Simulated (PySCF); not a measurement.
# AlH2SCl3 (SMILES [SH2]->[Al]([Cl])([Cl])[Cl]): CAM-B3LYP/cc-pVDZ

What is the vertical ionisation energy of AlH2SCl3 at CAM-B3LYP/cc-pVDZ? 

The calculation is run with PySCF 2.14.0.

**1. The molecule**

AlH2SCl3: 7 atoms, total charge 0, spin state singlet. SMILES: `[SH2]->[Al]([Cl])([Cl])[Cl]`. The shape comes from GFN2-xTB, which is rough for such elements, and wasn't checked as a minimum.

Bond lengths: Al1–Cl5 2.041 Å, Al1–Cl6 2.054 Å, Al1–Cl7 2.042 Å, S2–H3 1.331 Å, S2–H4 1.331 Å. Angles: Cl5–Al1–Cl6 117.9°, Cl5–Al1–Cl7 121.3°, Cl6–Al1–Cl7 117.9°, H3–S2–H4 92.7°.

**2. A single-point energy at CAM-B3LYP/cc-pVDZ**

Input file input.py:

```python
from pyscf import gto, dft

system = gto.M(
    atom='''
Al       0.139040      -0.238380      -1.093280
S        0.141810      -0.238100       1.643640
H        0.507200       1.041680       1.673850
H       -1.153690       0.066420       1.668570
Cl       2.166320      -0.190010      -1.327060
Cl      -0.888460       1.533050      -1.249200
Cl      -0.912220      -1.974660      -1.316520
''',
    spin=0,
    max_memory=1860,
    charge=0,
    verbose=3,
    basis='cc-pvdz',
)

calc0 = dft.RKS(system, xc='cam-b3lyp')
calc0.grids.level = 7
calc0.conv_tol = 1e-10
calc0.kernel()
if not calc0.converged:
    calc0 = calc0.newton().run(calc0.mo_coeff, calc0.mo_occ)

energy = calc0.e_tot
print('Final energy', energy)
```

Run with:

```bash
$ OMP_NUM_THREADS=1 python input.py
```

What it wrote:

```text
converged SCF energy = -2022.70421867973
Final energy -2022.7042186797305
```

It took 76 s on 1 thread of Arm Neoverse V1, shared host; peak memory 0.55 GiB.

**3. The doublet cation at the same level**

Input file input.py:

```python
from pyscf import gto, dft

mol = gto.M(
    atom='''
Al     0.262748    -0.450473    -2.066000
S      0.267982    -0.449944     3.106029
H      0.958469     1.968490     3.163118
H     -2.180158     0.125516     3.153140
Cl     4.093751    -0.359067    -2.507780
Cl    -1.678946     2.897045    -2.360646
Cl    -1.723846    -3.731567    -2.487862
''',
    charge=1,
    spin=1,
    max_memory=1860,
    verbose=4,
    basis='cc-pvdz',
    unit='bohr',
)

mf = dft.UKS(mol, xc='cam-b3lyp')
mf.grids.level = 7
mf.conv_tol = 1e-10
mf.kernel()
if not mf.converged:
    mf = mf.newton().run(mf.mo_coeff, mf.mo_occ)

etot = mf.e_tot
print(f'total energy: {etot:.8f} hartree')
```

Run with:

```bash
$ OMP_NUM_THREADS=1 python input.py
```

What it wrote:

```text
PySCF version 2.14.0

[INPUT] num. atoms = 7
[INPUT] num. electrons = 81
[INPUT] charge = 1
[INPUT] spin (= nelec alpha-beta = 2S) = 1
[INPUT] symmetry False subgroup None
[INPUT] Mole.unit = bohr
[INPUT] Symbol           X                Y                Z      unit          X                Y                Z       unit  Magmom
[INPUT]  1 Al     0.139040253815  -0.238380045735  -1.093280117761 AA    0.262748000000  -0.450473000000  -2.066000000000 Bohr   0.0
[INPUT]  2 S      0.141809967337  -0.238100110990   1.643639763257 AA    0.267982000000  -0.449944000000   3.106029000000 Bohr   0.0
[INPUT]  3 H      0.507199952173   1.041680047924   1.673849961051 AA    0.958469000000   1.968490000000   3.163118000000 Bohr   0.0
[INPUT]  4 H     -1.153689929805   0.066420206806   1.668569830840 AA   -2.180158000000   0.125516000000   3.153140000000 Bohr   0.0
[INPUT]  5 Cl     2.166319736381  -0.190010073593  -1.327060026001 AA    4.093751000000  -0.359067000000  -2.507780000000 Bohr   0.0
[INPUT]  6 Cl    -0.888459961565   1.533050193010  -1.249200066249 AA   -1.678946000000   2.897045000000  -2.360646000000 Bohr   0.0
[INPUT]  7 Cl    -0.912220018336  -1.974660217421  -1.316519874314 AA   -1.723846000000  -3.731567000000  -2.487862000000 Bohr   0.0

nuclear repulsion = 494.554126406502
number of shells = 31
number of NR pGTOs = 219
number of NR cGTOs = 100
basis = cc-pvdz
ecp = {}

******** <class 'pyscf.dft.uks.UKS'> ********
method = UKS
initial guess = minao
damping factor = 0
level_shift factor = 0
DIIS = <class 'pyscf.scf.diis.CDIIS'>
diis_start_cycle = 1
diis_space = 8
diis_damp = 0
SCF conv_tol = 1e-10
SCF conv_tol_grad = None
SCF max_cycles = 50
direct_scf = True
direct_scf_tol = 1e-13
number electrons alpha = 41  beta = 40
XC library pyscf.dft.libxc version 7.0.0
[... 18 lines left out ...]
WARN: HOMO -0.335851609570397 >= LUMO -0.335851609570398
[... 5 lines left out ...]
WARN: HOMO -0.507091686862668 >= LUMO -0.506121302041295
[... 90 lines left out ...]
converged SCF energy = -2022.29792676094  <S^2> = 0.75868872  2S+1 = 2.0086699
total energy: -2022.29792676 hartree
```

It took 4.2 min on 1 thread of Arm Neoverse V1, shared host; peak memory 0.58 GiB.

**4. Outcome**

Level: CAM-B3LYP/cc-pVDZ.

```
                                          quantity           value
                    singlet AlH2SCl3: total energy  -2022.70422 Eh
                   singlet AlH2SCl3: dipole moment          3.50 D
                     singlet AlH2SCl3: HOMO energy       -10.11 eV
                     singlet AlH2SCl3: LUMO energy         1.02 eV
                   singlet AlH2SCl3: HOMO–LUMO gap        11.13 eV
                      doublet cation: total energy  -2022.29793 Eh
doublet cation: HOMO energy (highest over α and β)       -15.00 eV
 doublet cation: LUMO energy (lowest over α and β)       -11.98 eV
                              doublet cation: ⟨S²⟩           0.759
vertical ionisation energy (to the doublet cation)       11.056 eV
```

In words: The vertical ionisation energy comes to 11.06 eV (1067 kJ/mol). The negative HOMO energy of the first species, 10.11 eV, lies 0.94 eV below that difference. Mulliken charges (doublet cation) run from -0.01 on Cl6 to +0.32 on Al1; they depend strongly on the basis.
